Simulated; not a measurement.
# CuRu: a trial structure relaxed, part 2 of 2

Where does this trial cell of CuRu go when cell and atoms are let free?

DFT PBE, scalar-relativistic, plane waves, PAW.

## Step 5: Final relaxation

The end of the coarse run is made exact in the group found at a tolerance of 0.06 Å and reduced to its primitive cell.

input.yaml

```yaml
crystal:
  lattice:
    - [0.0, 2.453142971, 2.453142971]
    - [2.453142971, 0.0, 2.453142971]
    - [2.453142971, 2.453142971, 0.0]
  atoms:
    - { symbol: Cu, position: [0.0, 0.0, 0.0] }
    - { symbol: Ru, position: [0.5, 0.5, 0.5], spin: 1.04 }
basis:
  ecutwfc: 420
kpoints:
  mp_grid: { grid: [20, 20, 20] }
hamiltonian:
  xc: pbe
scf:
  occupations: { method: gaussian, width: 0.1 }
output:
  forces: true
  stress: true
  eigenvalues: true
  populations: true
magnetization:
  spin_polarized: true
relax:
  adjacent_minimum: "off"
  f_tol: 0.01
  max_steps: 80
  cell: { stress_tol: 0.05 }
```

The run is started by

```sh
> dft run input.yaml --threads 1 --pin off --max-ram 2560MiB --backend cpu --events-out ev --progress --plain --runs-dir out
```

The program printed:

```text
Warning: RAYON_NUM_THREADS=1 ignored (pool sized by the plan → 1); use --threads N
Engine: dft, x86_64-unknown-linux-gnu
Pseudopotentials: kind: paw
Pseudopotential: Cu, paw, valence charge 19, recommended cutoff 420 eV (normal), Cu.paw
Pseudopotential: Ru, paw, valence charge 16, recommended cutoff 420 eV (normal), Ru.paw
Functional definition: PBE
  parameter kappa = 0.804
  parameter beta = 0.06672455060314922
  exchange = pbe_x(kappa = kappa, mu = beta*pi^2/3)
  correlation = pbe_c(beta = beta)
Crystal: 2 atoms, lattice volume = 29.526 Å³
Basis set: ecut = 420 eV, 561 PW (Γ), exchange–correlation on 48×48×48 points (8 copies of the dense FFT grid, shifted against one another)
Bands: 23, of which v1, the nominal top of the filled ones, is band 18 counted from 1 (17 counted from 0)
Symmetry: 48 space group operations
Space group: Fm-3m (ITA 225), of the structure as read, at distance tolerance 3.1e-5 Å
Magnetic group: BNS 225.116 (UNI 1618), of the structure as read, at distance tolerance 3.1e-5 Å
k-points: 256 of 8000
Non-local potential: Cu, projectors of the file, l = 0: 3, l = 1: 2, l = 2: 3, l = 3: 1
Non-local potential: Ru, projectors of the file, l = 0: 3, l = 1: 2, l = 2: 2, l = 3: 1
PAW form: soft (Blöchl's): semilocal exchange-correlation on the pseudo side does not see the compensation charge
PAW one-centre angular grid: Cu, 590 points (default); XC on 64 Gauss nodes
PAW one-centre angular grid: Ru, 590 points (default); XC on 64 Gauss nodes
Initial density: superposition of atomic densities (chi_scale 0.1, normalization cell)
Starting moments: Σ|m| = 1.04 μB on 1 of 2 sites
Initial wavefunctions: pseudopotential atomic-orbital guess
Functional: x = pbe(κ = 0.804, μ = 0.2195149727645171), c = pbe(β = 0.06672455060314922)
SCF iter   1: F=—  HF=-12503.516021 eV  |F-HF|=—  |Δ(HF+E_count)|=         —  Δρ=1.51e-1 (↑1.07e-1 ↓1.51e-1)  dr2=1.31e1  dr2_m=1.50e-1  M=1.078 μB ∫|m|=1.093 μB  β_m=0.30  ethr=3.10e-3  ⟨swp⟩=4.9  Hψ=45229  notcnv=0
Mixer restart at iter 1: flushing history
preconditioner: auto → Kerker (q_TF=auto, 2.807 Å⁻¹)  [metal: Δε(μ)=0.002 eV  Ē_g=8.311 eV  σ=0.100 eV  W_gap=0.01  n_scr=14 (ndim 8)  ℏωp=29.8 eV  f_vac=0.000  D(μ)=4.94/eV (n_scr^D=64)]
spin=Collinear: Kerker preconditioning applied to the charge; magnetization (m = ρ↑ − ρ↓) channel mixes plain (no charge-response kernel on spin).
SCF iter   2: F=—  HF=-12502.199067 eV  |F-HF|=—  |Δ(HF+E_count)|=    1.32e0  Δρ=4.04e-2 (↑3.53e-2 ↓4.04e-2)  dr2=1.38e0  dr2_m=1.92e-2  M=0.992 μB ∫|m|=1.024 μB  β_m=0.28  ethr=3.10e-3  ⟨swp⟩=2.2  Hψ=27412  notcnv=0  defer=331
SCF iter   3: F=—  HF=-12501.768179 eV  |F-HF|=—  |Δ(HF+E_count)|=   4.31e-1  Δρ=3.26e-2 (↑1.96e-2 ↓3.26e-2)  dr2=7.12e-1  dr2_m=2.80e-2  M=1.077 μB ∫|m|=1.111 μB  β_m=0.44  ethr=3.10e-3  ⟨swp⟩=2.0  Hψ=22397  notcnv=0  defer=377
SCF iter   4: F=—  HF=-12501.539254 eV  |F-HF|=—  |Δ(HF+E_count)|=   2.29e-1  Δρ=1.39e-2 (↑8.49e-3 ↓1.39e-2)  dr2=1.23e-1  dr2_m=7.38e-3  M=1.134 μB ∫|m|=1.194 μB  β_m=0.60  ethr=2.04e-3  ⟨swp⟩=2.5  Hψ=18372  notcnv=0  defer=366
SCF iter   5: F=—  HF=-12501.545105 eV  |F-HF|=—  |Δ(HF+E_count)|=         —  Δρ=1.22e-2 (↑1.05e-2 ↓1.22e-2)  dr2=8.00e-3  dr2_m=3.10e-2  M=1.359 μB ∫|m|=1.456 μB  β_m=0.60  ethr=3.50e-4  ⟨swp⟩=2.2  Hψ=19291  notcnv=0  defer=356
Mixer restart at iter 5: flushing history
SCF iter   6: F=—  HF=-12501.545807 eV  |F-HF|=—  |Δ(HF+E_count)|=   7.03e-4  Δρ=6.88e-3 (↑6.03e-3 ↓6.88e-3)  dr2=1.89e-3  dr2_m=1.05e-2  M=1.400 μB ∫|m|=1.508 μB  β_m=0.80  ethr=2.29e-5  ⟨swp⟩=2.0  Hψ=18857  notcnv=0  defer=348
SCF iter   7: F=—  HF=-12501.557262 eV  |F-HF|=—  |Δ(HF+E_count)|=   1.15e-2  Δρ=1.14e-2 (↑7.81e-3 ↓1.14e-2)  dr2=6.56e-2  dr2_m=1.28e-3  M=1.414 μB ∫|m|=1.541 μB  β_m=0.53  ethr=5.41e-6  ⟨swp⟩=2.0  Hψ=23324  notcnv=0  defer=349  recentre
SCF iter   8: F=—  HF=-12501.545178 eV  |F-HF|=—  |Δ(HF+E_count)|=   1.21e-2  Δρ=6.75e-4 (↑6.05e-4 ↓6.75e-4)  dr2=8.98e-5  dr2_m=6.30e-5  M=1.441 μB ∫|m|=1.568 μB  β_m=0.70  ethr=5.41e-6  ⟨swp⟩=2.0  Hψ=25042  notcnv=0  defer=335
SCF iter   9: F=—  HF=-12501.545309 eV  |F-HF|=—  |Δ(HF+E_count)|=   1.31e-4  Δρ=9.06e-4 (↑3.56e-4 ↓9.06e-4)  dr2=2.48e-4  dr2_m=3.47e-5  M=1.445 μB ∫|m|=1.574 μB  β_m=0.70  ethr=2.57e-7  ⟨swp⟩=2.0  Hψ=19769  notcnv=0  defer=333
SCF iter  10: F=—  HF=-12501.545324 eV  |F-HF|=—  |Δ(HF+E_count)|=   1.44e-5  Δρ=2.31e-4 (↑1.13e-4 ↓2.31e-4)  dr2=1.98e-5  dr2_m=2.86e-6  M=1.447 μB ∫|m|=1.578 μB  β_m=0.72  ethr=2.57e-7  ⟨swp⟩=2.0  Hψ=16313  notcnv=0  defer=333
SCF iter  11: F=—  HF=-12501.545321 eV  |F-HF|=—  |Δ(HF+E_count)|=   2.82e-6  Δρ=3.57e-5 (↑3.57e-5 ↓3.18e-5)  dr2=6.32e-7  dr2_m=1.62e-8  M=1.446 μB ∫|m|=1.577 μB  β_m=0.86  ethr=5.66e-8  ⟨swp⟩=2.2  Hψ=14665  notcnv=0  defer=333
SCF iter  12: F=—  HF=-12501.545321 eV  |F-HF|=—  |Δ(HF+E_count)|=   4.90e-7  Δρ=7.97e-6 (↑7.97e-6 ↓5.95e-6)  dr2=2.97e-8  dr2_m=1.25e-9  M=1.446 μB ∫|m|=1.577 μB  β_m=0.87  ethr=1.81e-9  ⟨swp⟩=2.0  Hψ=18345  notcnv=0  defer=333
SCF iter  13: F=-12501.545321 eV  HF=-12501.545321 eV  |F-HF|=1.15e-9  |Δ(HF+E_count)|=   8.11e-9  Δρ=2.33e-6 (↑1.67e-6 ↓2.33e-6)  dr2=3.63e-9  dr2_m=1.86e-10  M=1.446 μB ∫|m|=1.577 μB  ethr=8.48e-11  ⟨swp⟩=5.1  Hψ=42440  notcnv=0
SCF 1 converged in 13 iterations: F = -12501.545321 eV  dr2 = 3.63e-9
relax step   1: F+E_penalty+E_count = -12501.54532128 eV  Δ(F+E_penalty+E_count) = +0.000e0 eV  max|allowed force component| = 5.450e-29 eV/Å  Δτ_max = 0.0000 Å  P = +2.647 GPa  Ω = 29.526 Å³  (13 SCF iters, dr2 threshold 1.00e-7 eV, accepted)
Crystal: 2 atoms, lattice volume = 29.973 Å³
Initial density: handed on by an earlier stage of this run
Starting moments: Σ|m| = 1.04 μB on 1 of 2 sites; this step starts from the density that it was given
Initial wavefunctions: those handed on with the density
iter 1 solved again at ethr=9.88e-6 eV; its pass at ethr=3.10e-3 eV (dr2=3.46e-3 eV) is discarded
SCF iter   1: F=—  HF=-12501.550001 eV  |F-HF|=—  |Δ(HF+E_count)|=         —  Δρ=2.52e-3 (↑2.52e-3 ↓2.27e-3)  dr2=3.52e-3  dr2_m=4.49e-4  M=1.475 μB ∫|m|=1.611 μB  β_m=0.65  ethr=9.88e-6  ⟨swp⟩=1.1  Hψ=58560  notcnv=0
preconditioner: auto → none  [metal: Δε(μ)=0.003 eV  Ē_g=8.969 eV  σ=0.100 eV  W_gap=0.02  n_scr=8 (ndim 8)  ℏωp=29.6 eV  f_vac=0.000  D(μ)=2.01/eV (n_scr^D=14)]
SCF iter   2: F=—  HF=-12501.552664 eV  |F-HF|=—  |Δ(HF+E_count)|=   2.66e-3  Δρ=6.27e-3 (↑3.92e-3 ↓6.27e-3)  dr2=1.90e-2  dr2_m=4.52e-4  M=1.489 μB ∫|m|=1.622 μB  β_m=0.23  ethr=9.88e-6  ⟨swp⟩=2.0  Hψ=22952  notcnv=0  recentre
SCF iter   3: F=—  HF=-12501.549176 eV  |F-HF|=—  |Δ(HF+E_count)|=   3.49e-3  Δρ=1.06e-3 (↑1.06e-3 ↓9.78e-4)  dr2=3.79e-4  dr2_m=1.70e-4  M=1.477 μB ∫|m|=1.613 μB  β_m=0.30  ethr=9.88e-6  ⟨swp⟩=2.0  Hψ=20325  notcnv=0
SCF iter   4: F=—  HF=-12501.549145 eV  |F-HF|=—  |Δ(HF+E_count)|=   3.06e-5  Δρ=4.80e-4 (↑3.15e-4 ↓4.80e-4)  dr2=1.06e-5  dr2_m=3.78e-5  M=1.479 μB ∫|m|=1.614 μB  β_m=0.43  ethr=1.08e-6  ⟨swp⟩=1.5  Hψ=15084  notcnv=0
SCF iter   5: F=—  HF=-12501.549222 eV  |F-HF|=—  |Δ(HF+E_count)|=   7.66e-5  Δρ=1.72e-4 (↑5.95e-5 ↓1.72e-4)  dr2=8.23e-6  dr2_m=2.46e-6  M=1.480 μB ∫|m|=1.615 μB  β_m=0.66  ethr=3.02e-8  ⟨swp⟩=2.0  Hψ=20150  notcnv=0
SCF iter   6: F=—  HF=-12501.549270 eV  |F-HF|=—  |Δ(HF+E_count)|=   4.83e-5  Δρ=6.86e-5 (↑2.38e-5 ↓6.86e-5)  dr2=2.49e-6  dr2_m=2.10e-7  M=1.481 μB ∫|m|=1.617 μB  β_m=0.83  ethr=2.35e-8  ⟨swp⟩=2.0  Hψ=19386  notcnv=0
SCF iter   7: F=—  HF=-12501.549276 eV  |F-HF|=—  |Δ(HF+E_count)|=   5.40e-6  Δρ=4.58e-5 (↑1.51e-5 ↓4.58e-5)  dr2=1.06e-6  dr2_m=7.98e-8  M=1.481 μB ∫|m|=1.618 μB  β_m=0.91  ethr=7.10e-9  ⟨swp⟩=2.0  Hψ=16705  notcnv=0
SCF iter   8: F=—  HF=-12501.549277 eV  |F-HF|=—  |Δ(HF+E_count)|=   1.08e-6  Δρ=2.00e-6 (↑1.36e-6 ↓2.00e-6)  dr2=7.75e-10  dr2_m=5.80e-10  M=1.482 μB ∫|m|=1.618 μB  β_m=0.96  ethr=3.02e-9  ⟨swp⟩=2.0  Hψ=17741  notcnv=0
SCF iter   9: F=-12501.549277 eV  HF=-12501.549277 eV  |F-HF|=3.64e-12  |Δ(HF+E_count)|=   1.44e-9  Δρ=3.00e-7 (↑3.00e-7 ↓2.38e-7)  dr2=5.98e-12  dr2_m=1.74e-11  M=1.482 μB ∫|m|=1.618 μB  ethr=2.21e-12  ⟨swp⟩=1.7  Hψ=36882  notcnv=0
SCF 2 converged in 9 iterations: F = -12501.549277 eV  dr2 = 5.98e-12
relax step   2: F+E_penalty+E_count = -12501.54927676 eV  Δ(F+E_penalty+E_count) = -3.955e-3 eV  max|allowed force component| = 1.920e-29 eV/Å  Δτ_max = 0.0000 Å  P = +0.391 GPa  Ω = 29.973 Å³  energy of the carried Pulay correction = -2.327e-4 eV  (9 SCF iters, dr2 threshold 2.00e-7 eV, accepted)
Crystal: 2 atoms, lattice volume = 30.052 Å³
Basis set: ecut = 420 eV, 609 PW (Γ), exchange–correlation on 48×48×48 points (8 copies of the dense FFT grid, shifted against one another)
iter 1 solved again at ethr=2.94e-7 eV; its pass at ethr=3.10e-3 eV (dr2=1.03e-4 eV) is discarded
SCF iter   1: F=—  HF=-12501.549359 eV  |F-HF|=—  |Δ(HF+E_count)|=         —  Δρ=4.51e-4 (↑4.51e-4 ↓3.99e-4)  dr2=1.09e-4  dr2_m=1.50e-5  M=1.487 μB ∫|m|=1.625 μB  β_m=0.65  ethr=2.94e-7  ⟨swp⟩=2.5  Hψ=56985  notcnv=0
preconditioner: auto → none  [metal: Δε(μ)=0.006 eV  Ē_g=8.930 eV  σ=0.100 eV  W_gap=0.03  n_scr=8 (ndim 8)  ℏωp=29.5 eV  f_vac=0.000  D(μ)=2.02/eV (n_scr^D=14)]
SCF iter   2: F=—  HF=-12501.549442 eV  |F-HF|=—  |Δ(HF+E_count)|=   8.28e-5  Δρ=1.10e-3 (↑6.91e-4 ↓1.10e-3)  dr2=5.90e-4  dr2_m=1.41e-5  M=1.490 μB ∫|m|=1.626 μB  β_m=0.23  ethr=2.94e-7  ⟨swp⟩=2.0  Hψ=20746  notcnv=0  recentre
SCF iter   3: F=—  HF=-12501.549333 eV  |F-HF|=—  |Δ(HF+E_count)|=   1.08e-4  Δρ=1.94e-4 (↑1.94e-4 ↓1.75e-4)  dr2=1.17e-5  dr2_m=5.75e-6  M=1.488 μB ∫|m|=1.625 μB  β_m=0.30  ethr=2.94e-7  ⟨swp⟩=2.0  Hψ=20038  notcnv=0
SCF iter   4: F=—  HF=-12501.549332 eV  |F-HF|=—  |Δ(HF+E_count)|=   1.25e-6  Δρ=8.63e-5 (↑5.64e-5 ↓8.63e-5)  dr2=3.46e-7  dr2_m=1.23e-6  M=1.488 μB ∫|m|=1.625 μB  β_m=0.43  ethr=3.36e-8  ⟨swp⟩=2.1  Hψ=14315  notcnv=0
SCF iter   5: F=—  HF=-12501.549334 eV  |F-HF|=—  |Δ(HF+E_count)|=   2.09e-6  Δρ=2.98e-5 (↑1.00e-5 ↓2.98e-5)  dr2=2.37e-7  dr2_m=7.58e-8  M=1.488 μB ∫|m|=1.625 μB  β_m=0.64  ethr=9.87e-10  ⟨swp⟩=2.0  Hψ=19897  notcnv=0
SCF iter   6: F=—  HF=-12501.549336 eV  |F-HF|=—  |Δ(HF+E_count)|=   1.33e-6  Δρ=1.08e-5 (↑3.87e-6 ↓1.08e-5)  dr2=6.61e-8  dr2_m=5.38e-9  M=1.488 μB ∫|m|=1.626 μB  β_m=0.82  ethr=6.77e-10  ⟨swp⟩=2.0  Hψ=19360  notcnv=0
SCF iter   7: F=—  HF=-12501.549336 eV  |F-HF|=—  |Δ(HF+E_count)|=   1.66e-7  Δρ=8.03e-6 (↑2.60e-6 ↓8.03e-6)  dr2=3.19e-8  dr2_m=2.63e-9  M=1.488 μB ∫|m|=1.626 μB  β_m=0.91  ethr=1.89e-10  ⟨swp⟩=2.0  Hψ=16697  notcnv=0
SCF iter   8: F=-12501.549336 eV  HF=-12501.549336 eV  |F-HF|=1.09e-11  |Δ(HF+E_count)|=   3.70e-8  Δρ=3.18e-7 (↑2.98e-7 ↓3.18e-7)  dr2=3.09e-11  dr2_m=1.86e-11  M=1.488 μB ∫|m|=1.626 μB  ethr=9.12e-11  ⟨swp⟩=2.0  Hψ=35272  notcnv=0
SCF 3 converged in 8 iterations: F = -12501.549336 eV  dr2 = 3.09e-11
relax step   3: F+E_penalty+E_count = -12501.54933574 eV  Δ(F+E_penalty+E_count) = -5.898e-5 eV  max|allowed force component| = 1.535e-29 eV/Å  Δτ_max = 0.0000 Å  P = +0.016 GPa  Ω = 30.052 Å³  energy of the carried Pulay correction = -2.733e-4 eV  (8 SCF iters, dr2 threshold 2.00e-7 eV, accepted)
Initial wavefunctions: pseudopotential atomic-orbital guess (no wavefunctions were taken with the density)
iter 1 solved again at ethr=2.54e-8 eV; its pass at ethr=3.10e-3 eV (dr2=8.89e-6 eV) is discarded
SCF iter   1: F=—  HF=-12501.549529 eV  |F-HF|=—  |Δ(HF+E_count)|=         —  Δρ=1.25e-4 (↑1.25e-4 ↓1.24e-4)  dr2=6.09e-7  dr2_m=1.87e-8  M=1.488 μB ∫|m|=1.626 μB  β_m=0.65  ethr=2.54e-8  ⟨swp⟩=3.0  Hψ=81994  notcnv=0
preconditioner: auto → none  [metal: Δε(μ)=0.005 eV  Ē_g=8.926 eV  σ=0.100 eV  W_gap=0.03  n_scr=8 (ndim 8)  ℏωp=29.5 eV  f_vac=0.000  D(μ)=2.02/eV (n_scr^D=14)]
SCF iter   2: F=—  HF=-12501.549588 eV  |F-HF|=—  |Δ(HF+E_count)|=   5.91e-5  Δρ=4.62e-5 (↑4.60e-5 ↓4.62e-5)  dr2=3.29e-7  dr2_m=8.00e-9  M=1.489 μB ∫|m|=1.626 μB  β_m=0.46  ethr=1.74e-9  ⟨swp⟩=2.0  Hψ=17568  notcnv=0
SCF iter   3: F=—  HF=-12501.549592 eV  |F-HF|=—  |Δ(HF+E_count)|=   3.92e-6  Δρ=4.02e-5 (↑3.57e-5 ↓4.02e-5)  dr2=3.75e-7  dr2_m=6.79e-9  M=1.488 μB ∫|m|=1.626 μB  β_m=0.38  ethr=9.41e-10  ⟨swp⟩=2.1  Hψ=16983  notcnv=0
SCF iter   4: F=—  HF=-12501.549595 eV  |F-HF|=—  |Δ(HF+E_count)|=   3.72e-6  Δρ=1.58e-5 (↑1.40e-5 ↓1.58e-5)  dr2=4.79e-8  dr2_m=1.47e-9  M=1.489 μB ∫|m|=1.626 μB  β_m=0.35  ethr=9.41e-10  ⟨swp⟩=2.0  Hψ=15514  notcnv=0
SCF iter   5: F=—  HF=-12501.549596 eV  |F-HF|=—  |Δ(HF+E_count)|=   7.09e-7  Δρ=4.13e-6 (↑3.30e-6 ↓4.13e-6)  dr2=4.08e-9  dr2_m=2.48e-10  M=1.489 μB ∫|m|=1.626 μB  β_m=0.59  ethr=1.37e-10  ⟨swp⟩=2.1  Hψ=15317  notcnv=0
SCF iter   6: F=—  HF=-12501.549596 eV  |F-HF|=—  |Δ(HF+E_count)|=   4.68e-8  Δρ=8.01e-7 (↑1.93e-7 ↓8.01e-7)  dr2=2.85e-10  dr2_m=3.92e-11  M=1.488 μB ∫|m|=1.626 μB  β_m=0.79  ethr=1.17e-11  ⟨swp⟩=2.0  Hψ=15715  notcnv=0
SCF iter   7: F=—  HF=-12501.549596 eV  |F-HF|=—  |Δ(HF+E_count)|=   8.12e-8  Δρ=2.39e-7 (↑1.81e-7 ↓2.39e-7)  dr2=4.51e-12  dr2_m=9.56e-12  M=1.488 μB ∫|m|=1.626 μB  β_m=0.90  ethr=1.00e-12  ⟨swp⟩=2.0  Hψ=19050  notcnv=0
SCF iter   8: F=-12501.549596 eV  HF=-12501.549596 eV  |F-HF|=3.64e-12  |Δ(HF+E_count)|=  5.28e-11  Δρ=4.17e-8 (↑2.76e-8 ↓4.17e-8)  dr2=5.43e-14  dr2_m=3.11e-13  M=1.488 μB ∫|m|=1.626 μB  ethr=1.00e-12  ⟨swp⟩=4.0  Hψ=48868  notcnv=0
SCF 4 converged in 8 iterations: F = -12501.549596 eV  dr2 = 5.43e-14
relax step   4: F+E_penalty+E_count = -12501.54959613 eV  Δ(F+E_penalty+E_count) = -2.604e-4 eV  max|allowed force component| = 1.111e-29 eV/Å  Δτ_max = 0.0000 Å  P = +0.005 GPa  Ω = 30.052 Å³  stress off target by 5.02e-3 GPa  SCF on the basis re-selected at this cell (its energy is not comparable with the rows above)  (8 SCF iters)
basis re-selected at this cell: Δ(F+E_penalty+E_count) = -2.604e-4 eV, ΔP = -0.011 GPa vs the last step (what re-selecting the basis moved, of the pressure what is left beyond the Pulay correction that the steps carried, after the strain that the cell walked since its last selection, with what the two solves' SCF thresholds leave and, on support functions, any second-order correction that the steps lacked; it is no measure of the basis error at this ecutwfc). This SCF's stress stands 5.02e-3 GPa from its target on what of the cell is left free (relax.cell.stress_tol is 5.00e-2 GPa) and its largest allowed force component is 1.11e-29 eV/Å (relax.f_tol is 1.00e-2 eV/Å): within both
SCF converged after 8 iterations
Magnetization: 1.4885 μB (18.2442 up, 16.7558 down)
Absolute magnetization: 1.6270 μB (∫|ρ↑−ρ↓|, with the PAW one-centre terms)
Spin contamination: 0.0329 ħ² per cell (⟨S²⟩ above its minimum at these occupations)
Per-site moments (μB) at R_I (Å): [(0.11713016154576118, 1.017895953809355), (1.2696598042214842, 1.017895953809355)]
Free energy (F): -12501.549596 eV
Harris-Foulkes:  -12501.549596 eV  (|F-HF|=3.64e-12)
Internal energy: -12501.539474 eV  (E = F + TS)
E sigma→0 (E₀):  -12501.544535 eV
Entropy (-TS):   -0.010122 eV (-5.061 meV/atom)
Fermi energy:    16.267576 eV
--- Per-component energies (eV) ---
  E_band       = -524.793753
  E_kinetic    = 812.159074
  E_local      = -6057.475080  (includes V_loc(G=0)·N_el)
  E_nonlocal   = 732.226476
  E_hartree    = 2504.175837
  E_xc         = -278.205594
  E_vxc        = -352.151303  (∫ρ·V_xc dr)
  E_paw        = -5120.945545  (= ΣΔE_a)
  E_vpaw       = -667.904677  (= ΣTr[D̂ρ^β])
  E_aug_tail   = 0.000103  (compensation charges beyond the density's cutoff)
  E_ewald      = -5093.474743
  E_smearing   = -0.010122  (= −TS)
  E_closure    = 0.000000  (closes the sum)
  Σ components = -12501.549596   (vs F -12501.549596, Δ=0.00e0)
--- Forces (eV/Å), atoms counted from 1 ---
  atom   1  Cu    -0.00000000     0.00000000    -0.00000000
  atom   2  Ru     0.00000000    -0.00000000     0.00000000
  max |Σ_I F_I| component: 2.08e-29 eV/Å
--- Stress (GPa, compression-positive) ---
        0.005023      -0.000000      -0.000000
       -0.000000       0.005023      -0.000000
       -0.000000      -0.000000       0.005023
  P = ⅓ Tr σ = 0.0050 GPa (0.050 kbar)
--- Band table (eV; the first three rows and the last of 512) ---
  k-point 0 ↑: bands = ["-96.4418", "-56.5667", "-53.8035", "-53.8035", "-53.8035", "-26.5713", "-26.5713", "-26.5713", "8.8526", "11.7999", "11.7999", "12.1644", "12.1644", "12.1644", "15.7027", "15.7027", "15.7027", "16.9789", "16.9789", "26.4799", "26.4799", "26.4799", "27.5263"]
  k-point 1 ↑: bands = ["-96.4418", "-56.5666", "-53.8035", "-53.8035", "-53.8035", "-26.5729", "-26.5716", "-26.5716", "8.9070", "11.8193", "11.8193", "12.1651", "12.1870", "12.1870", "15.6758", "15.6904", "15.6904", "16.9233", "16.9233", "26.2216", "26.5496", "26.5496", "27.5673"]
  k-point 2 ↑: bands = ["-96.4418", "-56.5665", "-53.8035", "-53.8035", "-53.8033", "-26.5776", "-26.5725", "-26.5725", "9.0686", "11.8768", "11.8768", "12.1682", "12.2543", "12.2543", "15.5979", "15.6521", "15.6521", "16.7654", "16.7654", "25.5097", "26.7474", "26.7474", "27.7001"]
  k-point 255 ↓: bands = ["-96.2550", "-55.5489", "-53.6251", "-53.6251", "-53.6225", "-25.5403", "-25.5403", "-25.5261", "12.3306", "12.6298", "12.6298", "12.7839", "13.6898", "13.9296", "15.0035", "15.6405", "15.6405", "16.8822", "19.4501", "19.4501", "20.9290", "21.8876", "31.8838"]
--- Relaxed structure (3 steps of the walk, 3 accepted, 1 SCFs on fresh bases) ---
  F+E_penalty+E_count = -12501.54959613 eV   max|allowed force component| = 1.111e-29 eV/Å   (the final SCF, on the basis selected at the relaxed cell)
  cell:  # Å, volume = 30.0516 Å³
    - [8.375517779072124e-34, 2.467626554689345, 2.467626554689345]
    - [2.467626554689345, 2.60819355933843e-33, 2.467626554689345]
    - [2.467626554689345, 2.467626554689345, 1.7196880611022615e-33]
  atoms:
    - { symbol: Cu, position: [4.088993281672748e-37, -2.3511711368879126e-36, -1.1244731524258562e-36] }
    - { symbol: Ru, position: [0.5, 0.5, 0.5] }
--- Löwdin populations: 2 sites ---
  site symbol       q [e]    m [muB]
     0     Cu     18.5512     0.1036
     1     Ru     16.2031     1.4344
  spilling = 0.007019 (of n_electrons = 35.000000)
```

Wall time 47 s (1 thread of Intel Xeon 6975P-C (Granite Rapids), shared host); peak memory 0.6 GiB.

The steps of the relaxation:

```
step  energy from step 1 (eV/cell)  largest force component (eV/Å)  pressure (GPa)  volume (Å³)
   1                        0.0000                          0.0000            2.65        29.53
   2                       -0.0040                          0.0000            0.39        29.97
   3                       -0.0040                          0.0000            0.02        30.05
   4                       -0.0043                          0.0000            0.01        30.05
```

Step 1 is the start. Step 4 repeats the geometry before it on a plane-wave basis chosen anew for that cell, so its energy need not be comparable with the rows above.

Lengths and angles in the start's conventional setting:

|  | before | after | change |
| --- | --- | --- | --- |
| a (Å) | 4.906 | 4.935 | +0.6 % |
| b (Å) | 4.906 | 4.935 | +0.6 % |
| c (Å) | 4.906 | 4.935 | +0.6 % |
| volume (Å³/atom) | 14.76 | 15.03 | +1.8 % |
| shortest distance (Å) | 2.453 | 2.468 | +0.6 % |
| space group (0.01 Å) | Fm-3m | Fm-3m | same |

Forces and stress were held to the start's 48 operations: a distortion of lower symmetry was not tested.

Per atom:

```csv
atom,moment in the atom's sphere (μB),Löwdin electrons
Cu1,0.12,18.55
Ru2,1.27,16.20
```

The Löwdin counts miss 0.25 of the 35 electrons, which the atomic orbitals do not span, so they are no charges.

## Step 6: Outcome

The summary covers parts 1 to 2. Changes of volume or cell count from the first structure of part 1.

| quantity | value |
| --- | --- |
| symmetry at the end (tolerance 0.05 Å) | space group Fm-3m (No. 225) |
| conventional cell | a = 4.935 Å, b = 4.935 Å, c = 4.935 Å, α = 90.00°, β = 90.00°, γ = 90.00° |
| volume | 15.03 Å³/atom |
| energy over the elements | +1.16 eV/atom |
| gap on the mesh | none (metal) |
| total moment | 1.49 μB/cell |

**Reading.** The space group Fm-3m (No. 225) is kept, and the volume per atom grows by 42.0 % from the first guess. With a positive formation energy it can't be a ground state. No finished test with a distortion of lower symmetry is shown, so the end may be a saddle point. Other magnetic orders were not searched.
